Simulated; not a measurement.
## C2H5GeN, SMILES [GeH3][N]1C=C1: a rigid torsion scan, step by step

Computed with an electronic-structure code through its Python package.

Notebook, run cell by cell (the value of a cell's last expression is shown):

In [1]:
```python
import dft as az
from ase import Atoms

atoms = Atoms(["Ge", "N", "C", "C", "H", "H", "H", "H", "H"], positions=[
    [-0.3334, 1.2425, -0.711],
    [0.0581, -0.3145, 0.1226],
    [0.9651, -1.2998, 0.4326],
    [-0.1822, -1.3466, 0.9947],
    [0.4166, 1.4002, -2.0646],
    [-0.0268, 2.4926, 0.204],
    [-1.8746, 1.3061, -1.0241],
    [2.0305, -1.6973, 0.3386],
    [-0.9648, -1.8296, 1.6901],
])

# start the scan from a relaxed geometry
first = az.Crystal.molecule_from_ase(atoms).calculation()
first = first.basis(gaussian="def2-SVP").functional("pbe0", dispersion="d4")
first = first.relax(force_tolerance=0.02, max_steps=80)
atoms.positions = first.run(threads=1).report["positions_ang"]

start = atoms.get_dihedral(2, 1, 0, 4)
energies = {}
for turn in range(0, 121, 15):
    turned = atoms.copy()
    turned.set_dihedral(2, 1, 0, 4, start + turn, indices=[0, 4, 5, 6])
    calculation = (
        az.Crystal.molecule_from_ase(turned).calculation()
        .basis(gaussian="def2-SVP")
        .functional("pbe0", dispersion="d4")
    )
    energies[round((start + turn) % 360)] = calculation.run(threads=1).report["free_energy_ev"]
floor = min(energies.values())
print("dihedral C2-N1-Ge0-H4 (deg)   E - E(min) (kcal/mol)")
for angle, e in sorted(energies.items()):
    print(f"{angle:8d} {23.060548 * (e - floor):14.3f}  " + "#" * int(30 * (e - floor) / max(max(energies.values()) - floor, 1e-9)))
```
```text
dihedral C2-N1-Ge0-H4 (deg)   E - E(min) (kcal/mol)
      92          0.000
     107          0.136  ###
     122          0.484  #############
     137          0.871  #######################
     152          1.103  ##############################
     167          1.075  #############################
     182          0.854  #######################
     197          0.618  ################
     212          0.540  ##############
```

The scan is rigid and the energies are electronic, in a modest basis. With rigid groups the curve can differ much from the relaxed path, the start wasn't checked as a minimum of this torsion, and equivalent turns needn't return to the same energy. Finished in 2.3 min on 1 thread of Arm Neoverse N1 (shared host), peak memory 0.29 GiB.
